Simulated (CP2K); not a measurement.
# GFN1-xTB run of CBr2Cl2 (dibromodichloromethane)

Aim: the vertical ionisation energy of CBr2Cl2 (dibromodichloromethane) at GFN1-xTB, from 2 runs. 

The results are computed with CP2K 2026.2.

8 further runs of the same task are left out: 5 that didn't finish, 3 set aside as unsound or not needed.

## (1) The structure to begin with

CBr2Cl2: 5 atoms, total charge 0, spin state singlet. SMILES: `ClC(Cl)(Br)Br`. Geometry: relaxed at PBE0-D4/def2-TZVP.

Bond lengths: Cl1–C2 1.755 Å, C2–Cl3 1.755 Å, C2–Br4 1.940 Å, C2–Br5 1.940 Å. Angles: Cl1–C2–Cl3 109.9°, Cl1–C2–Br4 109.5°, Cl1–C2–Br5 109.5°, Cl3–C2–Br4 109.5°, Cl3–C2–Br5 109.5°, Br4–C2–Br5 109.1°.

## (2) The energy at GFN1-xTB

mol.inp reads:

```
&FORCE_EVAL
  METHOD QUICKSTEP
  &DFT
    CHARGE 0
    MULTIPLICITY 1
    ! Quickstep
    &QS
      METHOD XTB
      EPS_DEFAULT 1.0E-10
      &XTB
        GFN_TYPE 1
        CHECK_ATOMIC_CHARGES F
      &END XTB
    &END QS
    ! isolated system
    &POISSON
      PERIODIC NONE
      POISSON_SOLVER ANALYTIC
    &END POISSON
    &SCF
      SCF_GUESS ATOMIC
      EPS_SCF 1.0E-07
      MAX_SCF 100
      ADDED_MOS 2
      &DIAGONALIZATION
        ALGORITHM STANDARD
      &END DIAGONALIZATION
      &MIXING
        METHOD BROYDEN_MIXING
        ALPHA 0.2
        NBUFFER 8
      &END MIXING
    &END SCF
    &PRINT
      &MOMENTS
        PERIODIC F
        REFERENCE COM
        MAX_MOMENT 1
      &END MOMENTS
      &MO ON
        ENERGIES T
        OCCUPATION_NUMBERS T
        NDIGITS 6
        &EACH
          QS_SCF 0
        &END EACH
        ADD_LAST NUMERIC
      &END MO
      &HIRSHFELD OFF
      &END HIRSHFELD
    &END PRINT
  &END DFT
  ! structure
  &SUBSYS
    &CELL
      ABC [angstrom] 18.8 18.4 18.8
      PERIODIC NONE
    &END CELL
    &COORD
      Cl     0.575900    -0.931900     1.411700
      C     -0.009600    -0.014800     0.034300
      Cl    -1.436900     0.900100     0.488900
      Br    -0.454900    -1.231600    -1.410000
      Br     1.375400     1.204500    -0.566200
    &END COORD
    &TOPOLOGY
      &CENTER_COORDINATES
      &END CENTER_COORDINATES
    &END TOPOLOGY
  &END SUBSYS
&END FORCE_EVAL

&GLOBAL
  PROJECT mol
  RUN_TYPE ENERGY
  PRINT_LEVEL MEDIUM
&END GLOBAL
```

On the command line:

```console
OMP_NUM_THREADS=1 cp2k.psmp -i mol.inp -o mol.out
```

Output:

```text
CP2K| version string:                                       CP2K version 2026.2
[...]
 GLOBAL| Method name                                                        CP2K
[...]
 GLOBAL| Run type                                                         ENERGY
[...]
                             - Atoms:                                          5
[...]
                             - Spherical basis functions:                     40
[...]
 Number of electrons:                                                         32
[...]
     1 NoMix/Diag. 0.20E+00    0.0     1.33600356       -18.1840985560 -1.82E+01
[...]
    25 Broy./Diag. 0.20E+00    0.0     0.00000005       -18.3556579410 -3.10E-07
  *** SCF run converged in    25 steps ***
[...]
 TB_DIPOLE| Moment [Debye]          0.08284461       0.00019286      -0.18093215
 TB_DIPOLE| Derivative [a.u.]       0.00000000       0.00000000       0.00000000
[...]
 ENERGY| Total FORCE_EVAL ( QS ) energy [hartree]            -18.355657940972179
[...]
```

Wall time 0.63 s (1 thread of Arm Neoverse N1, shared host); peak memory 0.3 GiB.

## (3) The doublet cation

job.inp reads:

```
&GLOBAL
  PROJECT_NAME job
  RUN_TYPE ENERGY
  PRINT_LEVEL MEDIUM
&END GLOBAL

&FORCE_EVAL
  METHOD QS
  &DFT
    CHARGE 1
    MULTIPLICITY 2
    SPIN_POLARIZED T
    &QS
      METHOD XTB
      EPS_DEFAULT 1.0E-10
      &XTB
        GFN_TYPE 1
        CHECK_ATOMIC_CHARGES F
      &END XTB
    &END QS
    &POISSON
      PERIODIC NONE
      POISSON_SOLVER ANALYTIC
    &END POISSON
    &SCF
      SCF_GUESS ATOMIC
      EPS_SCF 1.0E-07
      MAX_SCF 40
      &OT
        MINIMIZER CG
        PRECONDITIONER FULL_SINGLE_INVERSE
      &END OT
      &OUTER_SCF
        EPS_SCF 1.0E-07
        MAX_SCF 10
      &END OUTER_SCF
    &END SCF
    &PRINT
      &MOMENTS
        PERIODIC F
        REFERENCE COM
        MAX_MOMENT 1
      &END MOMENTS
      &MO_CUBES
        NLUMO 3
        NHOMO -1
        WRITE_CUBE F
      &END MO_CUBES
      &HIRSHFELD OFF
      &END HIRSHFELD
    &END PRINT
  &END DFT
  &SUBSYS
    &CELL
      ABC 18.8 18.4 18.8
      PERIODIC NONE
    &END CELL
    &COORD
      Cl     0.575900    -0.931900     1.411700
      C     -0.009600    -0.014800     0.034300
      Cl    -1.436900     0.900100     0.488900
      Br    -0.454900    -1.231600    -1.410000
      Br     1.375400     1.204500    -0.566200
    &END COORD
    &TOPOLOGY
      &CENTER_COORDINATES
      &END CENTER_COORDINATES
    &END TOPOLOGY
  &END SUBSYS
&END FORCE_EVAL
```

On the command line:

```console
OMP_NUM_THREADS=1 cp2k.psmp -i job.inp > job.out 2>&1
```

Output:

```text
CP2K| version string:                                       CP2K version 2026.2
[...]
 GLOBAL| Method name                                                        CP2K
[...]
 GLOBAL| Run type                                                         ENERGY
[...]
                             - Atoms:                                          5
[...]
                             - Spherical basis functions:                     40
[...]
 Number of electrons:                                                         16
[...]
     1 OT CG       0.80E-01    0.0     0.09359842       -17.6119416386 -1.76E+01
[...]
    38 OT CG       0.25E+00    0.0     0.00000009       -17.7886641508 -3.78E-12
  *** SCF run converged in    38 steps ***
[...]
 TB_DIPOLE| Moment [Debye]         -1.63152193      -0.00430882       3.55037317
 TB_DIPOLE| Derivative [a.u.]       0.00000000       0.00000000       0.00000000
[...]
 ENERGY| Total FORCE_EVAL ( QS ) energy [hartree]            -17.788664150771915
[...]
```

It took 3.9 s on 1 thread of Arm Neoverse N1, shared host; peak memory 0.3 GiB.

## (4) Outcome

At GFN1-xTB:

| quantity | value |
| --- | --- |
| singlet CBr2Cl2: total energy | -18.35566 Eh |
| singlet CBr2Cl2: dipole moment (from atomic charges alone) | 0.20 D |
| singlet CBr2Cl2: HOMO energy | -12.29 eV |
| singlet CBr2Cl2: LUMO energy | -8.03 eV |
| singlet CBr2Cl2: HOMO–LUMO gap | 4.26 eV |
| singlet CBr2Cl2: dispersion energy | -8.16 kJ/mol |
| doublet cation: total energy | -17.78866 Eh |
| doublet cation: HOMO energy (highest over α and β) | -18.40 eV |
| doublet cation: dispersion energy | -8.16 kJ/mol |
| vertical ionisation energy (to the doublet cation) | 15.429 eV |

What this shows: The vertical ionisation energy comes to 15.43 eV (356 kcal/mol). No empirical shift is applied, and without it xTB methods put this difference several eV too high. The dipole (singlet CBr2Cl2) comes from point charges on the atoms alone, without atomic dipoles, so it is partial.
